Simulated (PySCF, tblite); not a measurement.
# C3H3F3O2: changes of charge, part 3 of 3

tblite 0.8.0 and PySCF 2.14.0. Atoms count from 0. Earlier steps stand in the parts before.

## 18. Changes of charge: wB97X-D3(BJ)/ma-def2-TZVP

This step combines the energies above: geometries from PBE0-D3(BJ)/ma-def2-SVP, zero-point and thermal terms from PBE0-D3(BJ)/ma-def2-SVP.

Job settings and geometry (Å):

```
{"job": {"kind": "rx", "dirs": [1, -1], "geom": {"xc": "PBE0", "basis": "ma-def2-SVP", "d3": "d3bj", "grid": 1}, "hess": 1, "level": {"xc": "wB97X", "basis": "ma-def2-TZVP", "d3": "d3bj", "solvents": ["acetonitrile"]}}, "charge": 0, "multiplicity": 1}
O      1.714461    -0.488673    -1.399328
C      1.841938    -0.530296    -0.212209
O      0.842399    -0.543713     0.683079
C     -0.478594    -0.474700     0.197032
C     -1.130881     0.806304     0.679468
F     -1.176805     0.875881     2.010799
F     -0.481381     1.884837     0.239112
F     -2.386276     0.859535     0.223125
H      2.806565    -0.572324     0.329357
H     -1.048618    -1.325899     0.595096
H     -0.497266    -0.489126    -0.902410
```

Output (the driver's rows laid out field by field):

```text
ionisation and electron attachment, wB97X-D3(BJ)/ma-def2-TZVP // PBE0-D3(BJ)/ma-def2-SVP

row 1
  change                  oxidation
  charge                  1
  multiplicity            2
  vertical_ev             11.6127
  vertical_s2             0.756
  formula                 C3H3F3O2
  smiles                  [O+]=COCC(F)(F)F
  kept                    yes
  pieces                  1
  point_group             C1
  adiabatic_electronic_ev 11.1716
  adiabatic_ev            11.1201
  free_energy_ev          11.1017
  s2                      0.755
  bonds_moved             1 2 1.342 1.262; 0 1 1.195 1.247; 2 3 1.409 1.459; 4 7 1.337 1.312
  spin_on                 0 O 0.927
  charge_moved            0 O 0.473; 2 O 0.158; 8 H 0.136
  vertical_back_ev        10.5231
  relaxation_parent_ev    0.6485
  relaxation_ion_ev       0.441
  reorganisation_ev       1.0895
  solution                solvent acetonitrile, absolute_potential_v 8.5169, solvation_parent_kj -24.62, solvation_ion_kj -274.01

row 2
  change                  reduction
  charge                  -1
  multiplicity            2
  vertical_ev             -0.9373
  vertical_s2             0.75
  unbound                 yes
```

Wall time 42 min (1 thread of Arm Neoverse V1, shared host); peak memory 1.6 GiB.

Energy taken up on oxidation, or given off on reduction (eV; adiabatic with zero-point energy):

| change | product | vertical | adiabatic | free energy | reorganisation | ⟨S²⟩ |
| --- | --- | --- | --- | --- | --- | --- |
| oxidation (multiplicity 2) | [O+]=COCC(F)(F)F | 11.61 | 11.12 | 11.10 | 1.09 | 0.76 |
| reduction (multiplicity 2) | – | -0.94 | – | – | – | – |

On oxidation to multiplicity 2 charge changes most on O0 (+0.47 e), O2 (+0.16 e), H8 (+0.14 e); the spin sits on O0 (0.93); the bond C1–O2 goes from 1.342 to 1.262 Å; the absolute potential is 8.52 V in acetonitrile.

## 19. Single point (C3H3F3O2): wB97X-D3(BJ)/STO-3G

Geometry: PBE0-D3(BJ)/ma-def2-SVP.

Settings changed since step 18:

```diff
@@ -1,2 +1,2 @@
-{"job": {"kind": "rx", "dirs": [1, -1], "geom": {"xc": "PBE0", "basis": "ma-def2-SVP", "d3": "d3bj", "grid": 1}, "hess": 1, "level": {"xc": "wB97X", "basis": "ma-def2-TZVP", "d3": "d3bj", "solvents": ["acetonitrile"]}}, "charge": 0, "multiplicity": 1}
+{"job": {"kind": "sp", "xc": "wB97X", "basis": "STO-3G", "d3": "d3bj", "grid": 2}, "charge": 0, "multiplicity": 1}
 O      1.714461    -0.488673    -1.399328
```

Log:

```text
coarse grid: 10552 points
cycle   1  E = -558.0398393337  dE =  1.960e+00  |g| = 1.082e+00  |ddm| = 4.474e+00
cycle   2  E = -558.1643006389  dE = -1.245e-01  |g| = 1.038e+00  |ddm| = 2.434e+00
cycle   3  E = -558.4222180597  dE = -2.579e-01  |g| = 2.067e-01  |ddm| = 1.218e+00
cycle   4  E = -558.4340074563  dE = -1.179e-02  |g| = 3.895e-02  |ddm| = 2.737e-01
cycle   5  E = -558.4345067894  dE = -4.993e-04  |g| = 6.669e-03  |ddm| = 6.216e-02
cycle   6  E = -558.4345255999  dE = -1.881e-05  |g| = 1.838e-03  |ddm| = 1.264e-02
cycle   7  E = -558.4345277417  dE = -2.142e-06  |g| = 5.943e-04  |ddm| = 4.835e-03
final grid: 106968 points
cycle   8  E = -558.3809327720  dE = -9.807e-06  |g| = 3.305e-03  |ddm| = 1.189e-02
cycle   9  E = -558.3809339414  dE = -1.169e-06  |g| = 2.641e-03  |ddm| = 6.279e-03
cycle  10  E = -558.3809357162  dE = -1.775e-06  |g| = 4.908e-04  |ddm| = 3.096e-03
cycle  11  E = -558.3809357830  dE = -6.681e-08  |g| = 7.059e-05  |ddm| = 6.282e-04
cycle  12  E = -558.3809357852  dE = -2.164e-09  |g| = 1.522e-05  |ddm| = 1.519e-04
converged SCF energy = -558.3809357852
```

It took 1.9 s on 1 thread of Arm Neoverse V1, shared host; peak memory 0.94 GiB.

A normal end doesn't make this result sound: the basis STO-3G is minimal.

## 20. Single point (C₃H₃F₃O₂+ (doublet)): wB97X-D3(BJ)/STO-3G

Geometry: PBE0-D3(BJ)/ma-def2-SVP, that of another charge or spin state.

Settings changed since step 19:

```diff
@@ -1,2 +1,2 @@
-{"job": {"kind": "sp", "xc": "wB97X", "basis": "STO-3G", "d3": "d3bj", "grid": 2}, "charge": 0, "multiplicity": 1}
+{"job": {"kind": "sp", "xc": "wB97X", "basis": "STO-3G", "d3": "d3bj", "grid": 2}, "charge": 1, "multiplicity": 2}
 O      1.714461    -0.488673    -1.399328
```

Log:

```text
final grid: 106968 points
cycle   1  E = -557.9949415113  dE =  2.041e-02  |g| = 3.301e-01  |ddm| = 9.098e-01
cycle   2  E = -557.8839272254  dE =  1.110e-01  |g| = 5.677e-01  |ddm| = 1.101e+00
cycle   3  E = -558.0672431066  dE = -1.833e-01  |g| = 3.682e-02  |ddm| = 6.520e-01
cycle   4  E = -558.0686397148  dE = -1.397e-03  |g| = 1.448e-02  |ddm| = 7.802e-02
cycle   5  E = -558.0693021775  dE = -6.625e-04  |g| = 1.121e-02  |ddm| = 5.562e-02
cycle   6  E = -558.0697812967  dE = -4.791e-04  |g| = 8.295e-03  |ddm| = 4.684e-02
cycle   7  E = -558.0704991827  dE = -7.179e-04  |g| = 6.951e-03  |ddm| = 9.079e-02
cycle   8  E = -558.0709610526  dE = -4.619e-04  |g| = 6.292e-03  |ddm| = 7.073e-02
cycle   9  E = -558.0713490472  dE = -3.880e-04  |g| = 6.174e-03  |ddm| = 6.687e-02
cycle  10  E = -558.0719272165  dE = -5.782e-04  |g| = 4.650e-03  |ddm| = 1.154e-01
cycle  11  E = -558.0726422979  dE = -7.151e-04  |g| = 5.012e-03  |ddm| = 2.173e-01
cycle  12  E = -558.0725687502  dE =  7.355e-05  |g| = 2.617e-03  |ddm| = 4.094e-02
cycle  13  E = -558.0728858756  dE = -3.171e-04  |g| = 5.233e-03  |ddm| = 1.777e-01
cycle  14  E = -558.0729125342  dE = -2.666e-05  |g| = 1.348e-03  |ddm| = 1.732e-02
cycle  15  E = -558.0729799806  dE = -6.745e-05  |g| = 4.073e-03  |ddm| = 1.039e-01
cycle  16  E = -558.0729998282  dE = -1.985e-05  |g| = 2.781e-03  |ddm| = 2.348e-02
cycle  17  E = -558.0730086899  dE = -8.862e-06  |g| = 1.259e-03  |ddm| = 9.891e-03
cycle  18  E = -558.0730111515  dE = -2.462e-06  |g| = 1.439e-03  |ddm| = 1.927e-02
cycle  19  E = -558.0730133501  dE = -2.199e-06  |g| = 3.943e-04  |ddm| = 3.697e-03
cycle  20  E = -558.0730136436  dE = -2.935e-07  |g| = 2.819e-04  |ddm| = 3.768e-03
cycle  21  E = -558.0730138166  dE = -1.730e-07  |g| = 5.758e-05  |ddm| = 3.147e-03
cycle  22  E = -558.0730138414  dE = -2.479e-08  |g| = 3.127e-05  |ddm| = 1.059e-03
cycle  23  E = -558.0730138581  dE = -1.668e-08  |g| = 1.492e-05  |ddm| = 1.902e-03
cycle  24  E = -558.0730138585  dE = -4.841e-10  |g| = 8.346e-06  |ddm| = 2.991e-04
converged SCF energy = -558.0730138585
```

It took 8.7 s on 1 thread of Arm Neoverse V1, shared host; peak memory 0.94 GiB.

A normal end doesn't make this result sound: the basis STO-3G is minimal.

## 21. Single point (C₃H₃F₃O₂): wB97X-D3(BJ)/STO-3G

Geometry: PBE0-D3(BJ)/ma-def2-SVP, that of another charge or spin state.

Job settings and geometry (Å):

```
{"job": {"kind": "sp", "xc": "wB97X", "basis": "STO-3G", "d3": "d3bj", "grid": 2}, "charge": 0, "multiplicity": 1}
O      1.785245     0.522339    -0.885145
C      1.771096    -0.351099     0.004882
O      0.762793    -0.901420     0.526735
C     -0.619898    -0.651913     0.133930
C     -1.052076     0.751420     0.555152
F     -0.875629     0.938457     1.848635
F     -0.291644     1.647922    -0.102999
F     -2.310683     0.928682     0.231710
H      2.781246    -0.673835     0.355925
H     -1.191615    -1.414108     0.676513
H     -0.716725    -0.777777    -0.954924
```

Log:

```text
coarse grid: 10552 points
cycle   1  E = -557.9696887238  dE =  2.017e+00  |g| = 1.115e+00  |ddm| = 4.472e+00
cycle   2  E = -557.9995638588  dE = -2.988e-02  |g| = 1.260e+00  |ddm| = 2.752e+00
cycle   3  E = -558.3861953570  dE = -3.866e-01  |g| = 2.451e-01  |ddm| = 1.520e+00
cycle   4  E = -558.4026883138  dE = -1.649e-02  |g| = 4.737e-02  |ddm| = 3.250e-01
cycle   5  E = -558.4034047597  dE = -7.164e-04  |g| = 7.630e-03  |ddm| = 7.322e-02
cycle   6  E = -558.4034309400  dE = -2.618e-05  |g| = 2.140e-03  |ddm| = 1.553e-02
cycle   7  E = -558.4034339447  dE = -3.005e-06  |g| = 6.808e-04  |ddm| = 6.187e-03
final grid: 106968 points
cycle   8  E = -558.3545356660  dE = -1.190e-05  |g| = 3.063e-03  |ddm| = 1.219e-02
cycle   9  E = -558.3545371251  dE = -1.459e-06  |g| = 2.044e-03  |ddm| = 5.510e-03
cycle  10  E = -558.3545382117  dE = -1.087e-06  |g| = 4.834e-04  |ddm| = 2.526e-03
cycle  11  E = -558.3545382733  dE = -6.166e-08  |g| = 7.896e-05  |ddm| = 5.967e-04
cycle  12  E = -558.3545382762  dE = -2.854e-09  |g| = 1.727e-05  |ddm| = 1.793e-04
converged SCF energy = -558.3545382762
```

It took 1.9 s on 1 thread of Arm Neoverse V1, shared host; peak memory 0.94 GiB.

A normal end doesn't make this result sound: the basis STO-3G is minimal.

## 22. Single point (C₃H₃F₃O₂+ (doublet), [O+]=COCC(F)(F)F): wB97X-D3(BJ)/STO-3G

Geometry: PBE0-D3(BJ)/ma-def2-SVP.

Settings changed since step 21:

```diff
@@ -1,2 +1,2 @@
-{"job": {"kind": "sp", "xc": "wB97X", "basis": "STO-3G", "d3": "d3bj", "grid": 2}, "charge": 0, "multiplicity": 1}
+{"job": {"kind": "sp", "xc": "wB97X", "basis": "STO-3G", "d3": "d3bj", "grid": 2}, "charge": 1, "multiplicity": 2}
 O      1.785245     0.522339    -0.885145
```

Log:

```text
final grid: 106968 points
cycle   1  E = -557.9193815322  dE =  6.434e-02  |g| = 4.805e-01  |ddm| = 1.238e+00
cycle   2  E = -557.7346007156  dE =  1.848e-01  |g| = 7.753e-01  |ddm| = 1.454e+00
cycle   3  E = -558.0767428668  dE = -3.421e-01  |g| = 6.500e-02  |ddm| = 8.197e-01
cycle   4  E = -558.0811429256  dE = -4.400e-03  |g| = 2.361e-02  |ddm| = 1.201e-01
cycle   5  E = -558.0826370725  dE = -1.494e-03  |g| = 1.284e-02  |ddm| = 8.522e-02
cycle   6  E = -558.0833739106  dE = -7.368e-04  |g| = 7.227e-03  |ddm| = 6.879e-02
cycle   7  E = -558.0837586838  dE = -3.848e-04  |g| = 3.385e-03  |ddm| = 6.858e-02
cycle   8  E = -558.0838473205  dE = -8.864e-05  |g| = 2.040e-03  |ddm| = 3.470e-02
cycle   9  E = -558.0838737428  dE = -2.642e-05  |g| = 1.310e-03  |ddm| = 1.781e-02
cycle  10  E = -558.0838844440  dE = -1.070e-05  |g| = 7.263e-04  |ddm| = 1.325e-02
cycle  11  E = -558.0838878324  dE = -3.388e-06  |g| = 6.400e-04  |ddm| = 4.932e-03
cycle  12  E = -558.0838910716  dE = -3.239e-06  |g| = 4.337e-04  |ddm| = 5.554e-03
cycle  13  E = -558.0838942175  dE = -3.146e-06  |g| = 2.796e-04  |ddm| = 8.015e-03
cycle  14  E = -558.0838958157  dE = -1.598e-06  |g| = 1.469e-04  |ddm| = 7.336e-03
cycle  15  E = -558.0838960309  dE = -2.152e-07  |g| = 7.053e-05  |ddm| = 2.638e-03
cycle  16  E = -558.0838960782  dE = -4.737e-08  |g| = 3.914e-05  |ddm| = 1.118e-03
cycle  17  E = -558.0838960912  dE = -1.298e-08  |g| = 2.452e-05  |ddm| = 3.720e-04
cycle  18  E = -558.0838960968  dE = -5.585e-09  |g| = 1.388e-05  |ddm| = 3.205e-04
converged SCF energy = -558.0838960968
```

It took 6.7 s on 1 thread of Arm Neoverse V1, shared host.

A normal end doesn't make this result sound: the basis STO-3G is minimal.

## 23. Single point (C3H3F3O2− (doublet)): wB97X-D3(BJ)/STO-3G

Geometry: PBE0-D3(BJ)/ma-def2-SVP, that of another charge or spin state.

Job settings and geometry (Å):

```
{"job": {"kind": "sp", "xc": "wB97X", "basis": "STO-3G", "d3": "d3bj", "grid": 2}, "charge": -1, "multiplicity": 2}
O      1.714461    -0.488673    -1.399328
C      1.841938    -0.530296    -0.212209
O      0.842399    -0.543713     0.683079
C     -0.478594    -0.474700     0.197032
C     -1.130881     0.806304     0.679468
F     -1.176805     0.875881     2.010799
F     -0.481381     1.884837     0.239112
F     -2.386276     0.859535     0.223125
H      2.806565    -0.572324     0.329357
H     -1.048618    -1.325899     0.595096
H     -0.497266    -0.489126    -0.902410
```

Log:

```text
final grid: 106968 points
cycle   1  E = -558.1250553158  dE = -3.981e-02  |g| = 3.944e-02  |ddm| = 4.869e-01
cycle   2  E = -558.1263479792  dE = -1.293e-03  |g| = 1.360e-02  |ddm| = 9.037e-02
cycle   3  E = -558.1265204780  dE = -1.725e-04  |g| = 5.723e-03  |ddm| = 2.760e-02
cycle   4  E = -558.1265545001  dE = -3.402e-05  |g| = 1.864e-03  |ddm| = 1.277e-02
cycle   5  E = -558.1265613442  dE = -6.844e-06  |g| = 8.172e-04  |ddm| = 6.616e-03
cycle   6  E = -558.1265621909  dE = -8.467e-07  |g| = 1.997e-04  |ddm| = 2.386e-03
cycle   7  E = -558.1265622680  dE = -7.714e-08  |g| = 7.206e-05  |ddm| = 7.619e-04
cycle   8  E = -558.1265622749  dE = -6.894e-09  |g| = 2.209e-05  |ddm| = 2.042e-04
converged SCF energy = -558.1265622749
```

It took 3.5 s on 1 thread of Arm Neoverse V1, shared host.

It converged, yet the result is unsound: the basis STO-3G is minimal.

## 24. Changes of charge: wB97X-D3(BJ)/STO-3G

This step combines the energies above: geometries from PBE0-D3(BJ)/ma-def2-SVP, zero-point and thermal terms from PBE0-D3(BJ)/ma-def2-SVP.

Settings changed since step 23:

```diff
@@ -1,2 +1,2 @@
-{"job": {"kind": "sp", "xc": "wB97X", "basis": "STO-3G", "d3": "d3bj", "grid": 2}, "charge": -1, "multiplicity": 2}
+{"job": {"kind": "rx", "dirs": [1, -1], "geom": {"xc": "PBE0", "basis": "ma-def2-SVP", "d3": "d3bj", "grid": 1}, "hess": 1, "level": {"xc": "wB97X", "basis": "STO-3G", "d3": "d3bj"}}, "charge": 0, "multiplicity": 1}
 O      1.714461    -0.488673    -1.399328
```

Output (the driver's rows laid out field by field):

```text
ionisation and electron attachment, wB97X-D3(BJ)/STO-3G // PBE0-D3(BJ)/ma-def2-SVP

row 1
  change                  oxidation
  charge                  1
  multiplicity            2
  vertical_ev             8.379
  vertical_s2             0.772
  formula                 C3H3F3O2
  smiles                  [O+]=COCC(F)(F)F
  kept                    yes
  pieces                  1
  point_group             C1
  adiabatic_electronic_ev 8.0829
  adiabatic_ev            8.0314
  free_energy_ev          8.0129
  s2                      0.756
  bonds_moved             1 2 1.342 1.262; 0 1 1.195 1.247; 2 3 1.409 1.459; 4 7 1.337 1.312
  vertical_back_ev        7.3645
  relaxation_parent_ev    0.7183
  relaxation_ion_ev       0.2961
  reorganisation_ev       1.0144

row 2
  change                  reduction
  charge                  -1
  multiplicity            2
  vertical_ev             -6.9219
  vertical_s2             0.751
```

It took 23 s on 1 thread of Arm Neoverse V1, shared host.

Diagnosis: the input is at fault (the basis is minimal or nearly so), so its values are no properties of the molecule.

## 25. What came out

The summary covers parts 1 to 3.

| quantity | value |
| --- | --- |
| strongest single infrared mode (GFN2-xTB) | 1804 cm⁻¹, 453 km/mol |
| zero-point energy (GFN2-xTB) | 39.8 kcal/mol |
| point group | C1 |
| rotational constants (main isotopes) | 4.19, 1.26, 1.20 GHz |
| ionisation energy (wB97X-D3(BJ)/ma-def2-TZVP) | vertical 11.61 eV, adiabatic 11.12 eV |
| electron affinity (wB97X-D3(BJ)/ma-def2-TZVP) | vertical -0.94 eV (unbound: the value hangs on the basis) |
| runs | 0 failed, 6 ended on unsound input |

In words: All 27 modes are real, so the xTB geometry is a minimum. The strongest single mode, at 1804 cm⁻¹, moves mainly C1 and O0. GFN2-xTB is a fitted tight-binding method: band positions and strengths are rough. Its intensities can rank the bands wrongly. Relaxing lowered the energy by 0.020 eV in 16 steps; the close pair that moved most is C3–C4, from 1.530 to 1.516 Å (PBE0/ma-def2-SVP). At wB97X-D3(BJ)/ma-def2-TZVP, relaxation with the zero-point term after oxidation moves the energy taken up from 11.61 eV (vertical) to 11.12 eV (adiabatic, with zero-point energy).
